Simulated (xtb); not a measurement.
# CH2AlNS (AlH2(NCS)) at GFN2-xTB, part 2 of 2

xtb 6.7.1. Earlier steps stand in the parts before.

## (3) The doublet anion

The input, xcontrol:

```
$chrg -1
$spin 1
$end
```

The input, start.xyz:

```xyz
6

Al     0.65117     1.12796    -0.00446
H      2.18471     1.10826     0.04836
H     -0.12047     2.45395    -0.03257
N     -0.24929    -0.41894    -0.02147
C     -0.84842    -1.46382    -0.00535
S     -1.61769    -2.80741     0.01549
```

Started as:

```sh
$ xtb --gfn 2 -I xcontrol --grad -- start.xyz | tee out.txt
```

Output:

```text
* xtb version 6.7.1
   ID    Z sym.   atoms
    1   13 Al     1
    2    1 H      2, 3
    3    7 N      4
    4    6 C      5
    5   16 S      6

           -------------------------------------------------
          |                Calculation Setup                |
           -------------------------------------------------

          program call               : xtb --gfn 2 -I xcontrol --grad -- start.xyz
          coordinate file            : start.xyz
          omp threads                :                     1

           -------------------------------------------------
          |                 G F N 2 - x T B                 |
           -------------------------------------------------

      * Hamiltonian:
        H0-scaling (s, p, d)           1.850000    2.230000    2.230000
        zeta-weighting                 0.500000
      * Dispersion:
        s8                             2.700000
        a1                             0.520000
        a2                             5.000000
        s9                             5.000000
      * Repulsion:
        kExp                           1.500000    1.000000
        rExp                           1.000000
      * Coulomb:
        alpha                          2.000000
        third order                    shell-resolved
        anisotropic                    true
        a3                             3.000000
        a5                             4.000000
        cn-shift                       1.200000
        cn-exp                         4.000000
        max-rad                        5.000000

          ...................................................
          :                      SETUP                      :
          :.................................................:
          :  # basis functions                  30          :
          :  # atomic orbitals                  28          :
          :  # shells                           12          :
          :  # electrons                        21          :
          :  max. iterations                   250          :
          :  Hamiltonian                  GFN2-xTB          :
          :  restarted?                      false          :
          :  GBSA solvation                  false          :
          :  PC potential                    false          :
          :  electronic temp.          300.0000000     K    :
          :  accuracy                    1.0000000          :
          :  -> integral cutoff          0.2500000E+02      :
          :  -> integral neglect         0.1000000E-07      :
          :  -> SCF convergence          0.1000000E-05 Eh   :
          :  -> wf. convergence          0.1000000E-03 e    :
          :  Broyden damping             0.4000000          :
          :  net charge                         -1          :
          :  unpaired electrons                  1          :
          ...................................................

 iter      E             dE          RMSdq      gap      omega  full diag
   1    -10.4428207 -0.104428E+02  0.168E+01    0.34       0.0  T
   2    -10.4959830 -0.531623E-01  0.170E+01    0.03       1.0  T
   3    -10.7116295 -0.215646E+00  0.950E+00    0.21       1.0  T
   4    -10.6469561  0.646734E-01  0.102E+01    0.24       1.0  T
   5    -10.6862122 -0.392561E-01  0.914E+00    0.00       1.0  T
   6    -10.7029599 -0.167477E-01  0.638E+00    0.01       1.0  T
   7    -10.6793982  0.235617E-01  0.156E+01    0.11       1.0  T
   8    -10.6874371 -0.803884E-02  0.143E+01    0.09       1.0  T
   9    -10.6809686  0.646851E-02  0.161E+01    0.11       1.0  T
  10    -10.6796848  0.128380E-02  0.155E+01    0.11       1.0  T
  11    -10.7239874 -0.443026E-01  0.829E-01    0.02       1.0  T
  12    -10.7237664  0.220991E-03  0.317E+00    0.03       1.0  T
  13    -10.7226989  0.106743E-02  0.332E+00    0.04       1.0  T
  14    -10.7086218  0.140772E-01  0.101E+01    0.06       1.0  T
  15    -10.7134968 -0.487499E-02  0.843E+00    0.04       1.0  T
  16    -10.7171689 -0.367214E-02  0.270E+00    0.06       1.0  T
  17    -10.7238902 -0.672133E-02  0.946E-01    0.03       1.0  T
  18    -10.7245694 -0.679136E-03  0.108E+00    0.01       1.0  T
  19    -10.7247112 -0.141868E-03  0.302E-01    0.02       1.0  T
  20    -10.7247575 -0.463052E-04  0.221E-01    0.01       1.0  T
  21    -10.7247638 -0.622153E-05  0.133E-01    0.01       1.0  T
  22    -10.7247663 -0.250281E-05  0.734E-02    0.01       1.0  T
  23    -10.7247672 -0.904983E-06  0.261E-02    0.01       1.6  T
  24    -10.7247673 -0.930546E-07  0.127E-02    0.01       3.2  T
  25    -10.7247673 -0.254439E-07  0.220E-03    0.01      18.6  T
  26    -10.7247673 -0.283234E-08  0.974E-04    0.01      41.9  T
  27    -10.7247673 -0.487848E-09  0.271E-04    0.01     150.8  T

   *** convergence criteria satisfied after 27 iterations ***

         #    Occupation            Energy/Eh            Energy/eV
      -------------------------------------------------------------
         1        2.0000           -0.5244354             -14.2706
       ...           ...                  ...                  ...
         5        2.0000           -0.2987376              -8.1291
         6        2.0000           -0.2972433              -8.0884
         7        2.0000           -0.2662300              -7.2445
         8        2.0000           -0.2450459              -6.6680
         9        2.0000           -0.2060076              -5.6058
        10        2.0000           -0.2042592              -5.5582
        11        0.4739           -0.0506624              -1.3786 (HOMO)
        12        0.3570           -0.0502028              -1.3661 (LUMO)
        13        0.1691           -0.0492492              -1.3401
        14                         -0.0102051              -0.2777
        15                          0.0126822               0.3451
        16                          0.0498832               1.3574
       ...                                ...                  ...
        28                          1.4342725              39.0285
      -------------------------------------------------------------
                  HL-Gap            0.0004597 Eh            0.0125 eV
             Fermi-level           -0.0891113 Eh           -2.4248 eV

 SCC (total)                   0 d,  0 h,  0 min,  0.006 sec
 SCC setup                      ...        0 min,  0.000 sec (  1.443%)
 Dispersion                     ...        0 min,  0.000 sec (  0.656%)
 classical contributions        ...        0 min,  0.000 sec (  0.354%)
 integral evaluation            ...        0 min,  0.001 sec ( 11.949%)
 iterations                     ...        0 min,  0.004 sec ( 68.111%)
 molecular gradient             ...        0 min,  0.001 sec ( 15.841%)
 printout                       ...        0 min,  0.000 sec (  1.377%)

         :::::::::::::::::::::::::::::::::::::::::::::::::::::
         ::                     SUMMARY                     ::
         :::::::::::::::::::::::::::::::::::::::::::::::::::::
         :: total energy             -10.583259827124 Eh    ::
         :: gradient norm              0.062269287481 Eh/a0 ::
         :: HOMO-LUMO gap              0.012507775271 eV    ::
         ::.................................................::
         :: SCC energy               -10.724768609243 Eh    ::
         :: -> isotropic ES            0.130453951679 Eh    ::
         :: -> anisotropic ES          0.009936151330 Eh    ::
         :: -> anisotropic XC          0.003080250256 Eh    ::
         :: -> dispersion             -0.004243343435 Eh    ::
         :: repulsion energy           0.141508782119 Eh    ::
         :: add. restraining           0.000000000000 Eh    ::
         :: total charge              -1.000000000024 e     ::
         :::::::::::::::::::::::::::::::::::::::::::::::::::::

           -------------------------------------------------
          |                Property Printout                |
           -------------------------------------------------

    * Orbital Energies and Occupations

         #    Occupation            Energy/Eh            Energy/eV
      -------------------------------------------------------------
         1        2.0000           -0.5244354             -14.2706
         2        2.0000           -0.4481103             -12.1937
         3        2.0000           -0.3537541              -9.6261
         4        2.0000           -0.3225761              -8.7777
         5        2.0000           -0.2987376              -8.1291
         6        2.0000           -0.2972433              -8.0884
         7        2.0000           -0.2662300              -7.2445
         8        2.0000           -0.2450459              -6.6680
         9        2.0000           -0.2060076              -5.6058
        10        2.0000           -0.2042592              -5.5582
        11        0.4739           -0.0506624              -1.3786 (HOMO)
        12        0.3570           -0.0502028              -1.3661 (LUMO)
        13        0.1691           -0.0492492              -1.3401
        14                         -0.0102051              -0.2777
        15                          0.0126822               0.3451
        16                          0.0498832               1.3574
        17                          0.0516239               1.4048
        18                          0.1251542               3.4056
        19                          0.1616462               4.3986
        20                          0.1724322               4.6921
        21                          0.1724341               4.6922
        22                          0.2792542               7.5989
       ...                                ...                  ...
        28                          1.4342725              39.0285
      -------------------------------------------------------------
                  HL-Gap            0.0004597 Eh            0.0125 eV
             Fermi-level           -0.0891113 Eh           -2.4248 eV

     #   Z          covCN         q      C6AA      α(0)
     1  13 Al       2.568     0.225    97.812    20.243
     2   1 H        0.884    -0.239    14.326     5.925
     3   1 H        0.884    -0.238    14.238     5.906
     4   7 N        1.712    -0.337    29.474     8.029
     5   6 C        1.903     0.141    27.664     8.494
     6  16 S        0.995    -0.553   164.044    21.663

 Mol. C6AA /au·bohr⁶  :       1649.805012
 Mol. C8AA /au·bohr⁸  :      69771.955927
 Mol. α(0) /au        :         70.260106

Wiberg/Mayer (AO) data.
largest (>0.10) Wiberg bond orders for each atom

 ---------------------------------------------------------------------------
     #   Z sym  total        # sym  WBO       # sym  WBO       # sym  WBO
 ---------------------------------------------------------------------------
     1  13 Al   2.963 --     4 N    1.094     3 H    0.855     2 H    0.855
     2   1 H    0.913 --     1 Al   0.855
     3   1 H    0.914 --     1 Al   0.855
     4   7 N    3.294 --     5 C    1.925     1 Al   1.094     6 S    0.233
     5   6 C    3.591 --     4 N    1.925     6 S    1.593
     6  16 S    1.914 --     5 C    1.593     4 N    0.233
 ---------------------------------------------------------------------------

Topologies differ in total number of bonds
Writing topology from bond orders to xtbtopo.mol

molecular dipole:
                 x           y           z       tot (Debye)
 q only:        0.966       1.682      -0.013
   full:        1.096       1.905      -0.013       5.587
molecular quadrupole (traceless):
                xx          xy          yy          xz          yz          zz
 q only:        1.296     -14.527     -15.516      -0.076       0.146      14.220
  q+dip:        1.930     -15.993     -16.519      -0.033       0.153      14.590
   full:        0.682     -16.108     -17.919      -0.133       0.210      17.236

           -------------------------------------------------
          | TOTAL ENERGY              -10.583259827124 Eh   |
          | GRADIENT NORM               0.062269287481 Eh/α |
          | HOMO-LUMO GAP               0.012507775271 eV   |
           -------------------------------------------------

------------------------------------------------------------------------
------------------------------------------------------------------------
 total:
 * wall-time:     0 d,  0 h,  0 min,  0.016 sec
 *  cpu-time:     0 d,  0 h,  0 min,  0.016 sec
 * ratio c/w:     1.000 speedup
 SCF:
 * wall-time:     0 d,  0 h,  0 min,  0.006 sec
 *  cpu-time:     0 d,  0 h,  0 min,  0.006 sec
 * ratio c/w:     1.000 speedup
```

Standard error:

```text
normal termination of xtb
```

Wall time 0.051 s (1 thread of AMD EPYC 9R14 (Zen 4), shared host).

## (4) Results

This closing draws on all 2 parts.

Level: GFN2-xTB.

| quantity | value |
| --- | --- |
| singlet CH2AlNS: total energy | -10.42737 Eh |
| singlet CH2AlNS: dipole moment | 1.45 D |
| singlet CH2AlNS: HOMO energy | -11.24 eV |
| singlet CH2AlNS: LUMO energy | -7.28 eV |
| singlet CH2AlNS: HOMO–LUMO gap | 3.97 eV |
| singlet CH2AlNS: dispersion energy | -8.87 kJ/mol |
| singlet CH2AlNS: largest force on an atom | 0.012 eV/Å |
| singlet CH2AlNS: mean polarisability (D4 model) | 64.0 bohr³ |
| doublet anion: total energy | -10.58326 Eh |
| doublet anion: HOMO energy (partly filled) | -1.38 eV |
| doublet anion: LUMO energy | -1.37 eV |
| doublet anion: dispersion energy | -11.14 kJ/mol |
| doublet anion: largest force on an atom | 2.286 eV/Å |
| doublet anion: mean polarisability (D4 model) | 70.3 bohr³ |
| vertical electron affinity (to the doublet anion) | 4.242 eV |

At fixed nuclei the extra electron is bound by 4.24 eV (409 kJ/mol). A minimal valence basis can't be trusted even for the sign of an electron affinity. No empirical shift is applied, and without it xTB methods put this difference several eV too high.
